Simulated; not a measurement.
I need a geometry optimisation of C₂H₆GeSe, SMILES [CH3][GeH2][CH]=[Se]. Use the Python package of the program (0.2.0). Level of theory: PBE, def2-SVP basis, multiplicity 1.

| atom | x (Å) | y (Å) | z (Å) |
| --- | --- | --- | --- |
| C | -1.2075 | 0.7311 | -0.1757 |
| Ge | 0.0849 | -0.2955 | 0.7229 |
| C | 1.5282 | -0.6140 | -0.4789 |
| Se | 1.5249 | -1.4120 | -1.9573 |
| H | -1.6150 | 0.2231 | -1.1009 |
| H | -2.1067 | 0.9792 | 0.4983 |
| H | -0.7840 | 1.7458 | -0.4939 |
| H | -0.4950 | -1.6275 | 1.1499 |
| H | 0.5963 | 0.4882 | 2.0169 |
| H | 2.5570 | -0.2695 | -0.1783 |

The script, `opt.py`:
```python
"""Relax the C2H6GeSe molecule."""

import warnings

import dft as az
from ase import Atoms
import numpy as np

warnings.simplefilter("ignore", az.DeckWarning)

atoms = Atoms(["C", "Ge", "C", "Se", "H", "H", "H", "H", "H", "H"], positions=[
    (-1.2075, 0.7311, -0.1757),
    (0.0849, -0.2955, 0.7229),
    (1.5282, -0.614, -0.4789),
    (1.5249, -1.412, -1.9573),
    (-1.615, 0.2231, -1.1009),
    (-2.1067, 0.9792, 0.4983),
    (-0.784, 1.7458, -0.4939),
    (-0.495, -1.6275, 1.1499),
    (0.5963, 0.4882, 2.0169),
    (2.557, -0.2695, -0.1783),
])
geometry = az.Crystal.molecule_from_ase(atoms)

calc = (
    geometry.calculation()
    .basis(gaussian="def2-SVP")
    .functional("pbe")  # exchange and correlation
    .accuracy("medium")
    .scf(lower_state_search="standard")  # control of the self-consistency loop
)
symbols = [site.symbol for site in geometry.cartesian_sites]
start = np.array([site.position_ang for site in geometry.cartesian_sites], dtype=float)
def progress(event):
    if event["event"] == "relax_step":
        row = event["data"]
        print(f"step {row['step']:3d}  E = {row['lagrangian_ev']:.6f} eV  max force {row['allowed_force_max_ev_ang']:.4f} eV/A")


rep = calc.relax(force_tolerance=0.005, max_steps=100).session().plan().execute(on_event=progress).report
end = np.array(rep["positions_ang"])

print(f"E = {rep['free_energy_ev']:.6f} eV = {rep['free_energy_ev'] / 27.211386246:.7f} Ha")
print("converged:", rep["converged"], " doubts:", rep["published_state_doubts"] or "none")

print("bond        before    after (A)")
for i, j in [(0, 1), (0, 4), (0, 5), (0, 6), (1, 2), (1, 7), (1, 8), (2, 3), (2, 9)]:
    d0, d1 = (np.linalg.norm(xyz[i] - xyz[j]) for xyz in (start, end))
    print(f"{symbols[i]}{i}-{symbols[j]}{j}".ljust(10), f"{d0:8.4f} {d1:8.4f}")
```

`python opt.py` gives:
```text
step   1  E = -124000.154226 eV  max force 3.4332 eV/A
step   2  E = -124000.484738 eV  max force 1.0565 eV/A
step   3  E = -124000.422241 eV  max force 1.4393 eV/A
step   4  E = -124000.554724 eV  max force 0.1963 eV/A
step   5  E = -124000.556002 eV  max force 0.1750 eV/A
step   6  E = -124000.570483 eV  max force 0.0496 eV/A
step   7  E = -124000.537188 eV  max force 0.2783 eV/A
step   8  E = -124000.574557 eV  max force 0.0615 eV/A
step   9  E = -124000.576555 eV  max force 0.2208 eV/A
step  10  E = -124000.578108 eV  max force 0.2409 eV/A
step  11  E = -124000.572085 eV  max force 0.6056 eV/A
step  12  E = -124000.583040 eV  max force 0.0789 eV/A
step  13  E = -124000.586276 eV  max force 0.0688 eV/A
step  14  E = -124000.585556 eV  max force 0.3760 eV/A
step  15  E = -124000.570500 eV  max force 0.3629 eV/A
step  16  E = -124000.588086 eV  max force 0.0468 eV/A
step  17  E = -124000.590187 eV  max force 0.0326 eV/A
step  18  E = -124000.590769 eV  max force 0.1556 eV/A
step  19  E = -124000.589873 eV  max force 0.2054 eV/A
step  20  E = -124000.592345 eV  max force 0.0505 eV/A
step  21  E = -124000.592079 eV  max force 0.1237 eV/A
step  22  E = -124000.592834 eV  max force 0.0079 eV/A
step  23  E = -124000.593245 eV  max force 0.0192 eV/A
step  24  E = -124000.593615 eV  max force 0.0730 eV/A
step  25  E = -124000.593785 eV  max force 0.1059 eV/A
step  26  E = -124000.593640 eV  max force 0.1584 eV/A
step  27  E = -124000.594216 eV  max force 0.0867 eV/A
step  28  E = -124000.594301 eV  max force 0.0594 eV/A
step  29  E = -124000.594443 eV  max force 0.0575 eV/A
step  30  E = -124000.594585 eV  max force 0.0108 eV/A
step  31  E = -124000.594654 eV  max force 0.0029 eV/A
step  32  E = -124000.594689 eV  max force 0.0157 eV/A
step  33  E = -124000.594709 eV  max force 0.0115 eV/A
step  34  E = -124000.594721 eV  max force 0.0082 eV/A
step  35  E = -124000.594727 eV  max force 0.0016 eV/A
E = -124000.594764 eV = -4556.9378069 Ha
converged: True  doubts: none
bond        before    after (A)
C0-Ge1       1.8793   1.9582
C0-H4        1.1314   1.1068
C0-H5        1.1508   1.1072
C0-H6        1.1446   1.1068
Ge1-C2       1.9050   1.9725
Ge1-H7       1.5142   1.5584
Ge1-H8       1.5969   1.5584
C2-Se3       1.6800   1.7732
C2-H9        1.1258   1.1110
```

What to keep in mind:
- The settings weren't tested for convergence.
- The end point is the stationary point reached from this start; no frequency run checks that it is a minimum, and the basis set is modest.
- It ran for 2.8 min on 1 thread of Arm Neoverse V1, on a shared host, peak memory 0.24 GiB.

(Lines on the test bed's own set-up are left out of the output.)
